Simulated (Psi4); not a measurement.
# M06-L/def2-TZVPD (core potential, sweep point 5) run of PbO (SMILES [O][Pb])

Aim: the vertical electron affinity of PbO at M06-L/def2-TZVPD (core potential, sweep point 5), from 2 runs. 

Program for the calculation: Psi4 1.11.

4 further runs of the same task are left out: 4 set aside as unsound or not needed.

## (1) Starting point

PbO: 2 atoms, total charge 0, spin state singlet. SMILES: `[O][Pb]`. The bond length is the measured one.

Bond lengths: O1–Pb2 1.922 Å.

## (2) The energy at M06-L/def2-TZVPD (core potential, sweep point 5)

The input, job.in:

```
memory 1.6 GB

molecule molecule1 {
  0 1
  O      0.000000     0.000000     0.000000
  Pb     0.000000     0.000000     1.921813
  symmetry c1
}

set globals {
  puream true
  scf_type pk
  dft_radial_points 75
  dft_spherical_points 302
}

e_tot, wfn = energy('m06-l/def2-TZVPD', return_wfn=True)
print_variables()
```

Command:

```
psi4 -n 1 job.in job.out
```

job.out:

```text
[...]
    !!!  WARNING: ECP capability is in beta. Please check occupations closely.  !!!
[...]
  Running in c1 symmetry.
[...]
  Nuclear repulsion =   48.462149583710804
[...]
  Multiplicity = 1
[...]
  Nalpha       = 15
  Nbeta        = 15
[...]
    Number of basis functions: 96
[...]
   @RKS iter   1:  -267.64236954025853   -9.00307e-01   1.21502e-02 ADIIS/DIIS
[...]
   @RKS iter  10:  -268.22007462235632   -6.44119e-07   9.89090e-07 DIIS
[...]
    Orbital Energies [Eh]
    ---------------------
    Doubly Occupied:
       1A    -18.916728     2A     -5.408699     3A     -3.275365
       4A     -3.275365     5A     -3.261432     6A     -0.885886
       7A     -0.818349     8A     -0.818348     9A     -0.806883
      10A     -0.806883    11A     -0.754815    12A     -0.435370
      13A     -0.228604    14A     -0.228604    15A     -0.226815
[...]
  @RKS Final Energy:  -268.22007462235632
   => Energetics <=
    Nuclear Repulsion Energy =             48.4621495837108043
    One-Electron Energy =                -537.1015906157716699
    Two-Electron Energy =                 245.1546286865986417
    DFT Exchange-Correlation Energy =     -24.7352622768941082
    Empirical Dispersion Energy =           0.0000000000000000
    VV10 Nonlocal Energy =                  0.0000000000000000
    Total Energy =                       -268.2200746223563215
[...]
 Multipole Moments:
 ------------------------------------------------------------------------------------
     Multipole            Electronic (a.u.)      Nuclear  (a.u.)        Total (a.u.)
 ------------------------------------------------------------------------------------
 L = 1.  Multiply by 2.5417464519 to convert [e a0] to [Debye]
 Dipole X            :          0.0000223            0.0000000            0.0000223
 Dipole Y            :          0.0000229            0.0000000            0.0000229
 Dipole Z            :         23.0680524          -21.2728729            1.7951795
 Magnitude           :                                                    1.7951795
[...]
```

Wall time 8.1 s (1 thread of Intel Xeon Platinum 8488C (Sapphire Rapids), shared host); peak memory 0.65 GiB.

## (3) The doublet anion, same level

The input, calc.inp:

```
memory 1600 mb

molecule {
  -1 2
  O      0.000000     0.000000     0.000000
  Pb     0.000000     0.000000     1.921813
  symmetry c1
}

set basis def2-TZVPD
set reference uks
set puream true
set scf_type pk
set dft_radial_points 75
set dft_spherical_points 302
set maxiter 150

result, w = energy('m06-l', return_wfn=True)
print_variables()
```

Command:

```
psi4 -n 1 calc.inp calc.out
```

calc.out:

```text
[...]
    !!!  WARNING: ECP capability is in beta. Please check occupations closely.  !!!
[...]
  Running in c1 symmetry.
[...]
  Nuclear repulsion =   48.462149583710804
[...]
  Multiplicity = 2
[...]
  Nalpha       = 16
  Nbeta        = 15
[...]
    Number of basis functions: 96
[...]
   @UKS iter   1:  -267.50313737420061   -7.61075e-01   1.29858e-02 ADIIS/DIIS
[...]
   @UKS iter  22:  -268.22759529185464   -2.52301e-08   5.44001e-07 DIIS
[...]
   @S^2 Observed:                7.532661328E-01
[...]
    Orbital Energies [Eh]
    ---------------------
    Alpha Occupied:
       1A    -18.711057     2A     -5.180952     3A     -3.049753
       4A     -3.042230     5A     -3.036859     6A     -0.680473
       7A     -0.589517     8A     -0.589357     9A     -0.584783
      10A     -0.578470    11A     -0.540884    12A     -0.225155
      13A     -0.038687    14A     -0.035736    15A     -0.030929
      16A      0.077472
    Alpha Virtual:
      17A      0.088200    18A      0.144805    19A      0.157240
      20A      0.193409    21A      0.195961    22A      0.203776
      23A      0.210612    24A      0.221019    25A      0.260699
[...]
  @UKS Final Energy:  -268.22759529185464
   => Energetics <=
    Nuclear Repulsion Energy =             48.4621495837108043
    One-Electron Energy =                -543.6324502524034870
    Two-Electron Energy =                 251.8527311355539950
    DFT Exchange-Correlation Energy =     -24.9100257587159817
    Empirical Dispersion Energy =           0.0000000000000000
    VV10 Nonlocal Energy =                  0.0000000000000000
    Total Energy =                       -268.2275952918546409
[...]
 Multipole Moments:
 ------------------------------------------------------------------------------------
     Multipole            Electronic (a.u.)      Nuclear  (a.u.)        Total (a.u.)
 ------------------------------------------------------------------------------------
 L = 1.  Multiply by 2.5417464519 to convert [e a0] to [Debye]
 Dipole X            :         -0.0000005            0.0000000           -0.0000005
 Dipole Y            :          0.0000002            0.0000000            0.0000002
 Dipole Z            :         22.5495846          -21.2728729            1.2767117
 Magnitude           :                                                    1.2767117
[...]
```

Wall time 11 s (1 thread of Intel Xeon Platinum 8488C (Sapphire Rapids), shared host); peak memory 0.65 GiB.

## (4) Summary of results

Level: M06-L/def2-TZVPD (core potential, sweep point 5).

```
                                         quantity          value
                        singlet PbO: total energy  -268.22007 Eh
                       singlet PbO: dipole moment         4.56 D
                         singlet PbO: HOMO energy       -6.17 eV
                         singlet PbO: LUMO energy       -2.68 eV
                       singlet PbO: HOMO–LUMO gap        3.49 eV
                      doublet anion: total energy  -268.22760 Eh
doublet anion: HOMO energy (highest over α and β)        2.11 eV
 doublet anion: LUMO energy (lowest over α and β)        2.40 eV
                              doublet anion: ⟨S²⟩          0.753
vertical electron affinity (to the doublet anion)       0.205 eV
```

In words: At fixed nuclei the extra electron is bound by 0.20 eV (4.7 kcal/mol). The HOMO (doublet anion) lies at positive energy, 2.11 eV, as semi-local functionals often give for anions; only total energies tell whether the electron is bound.
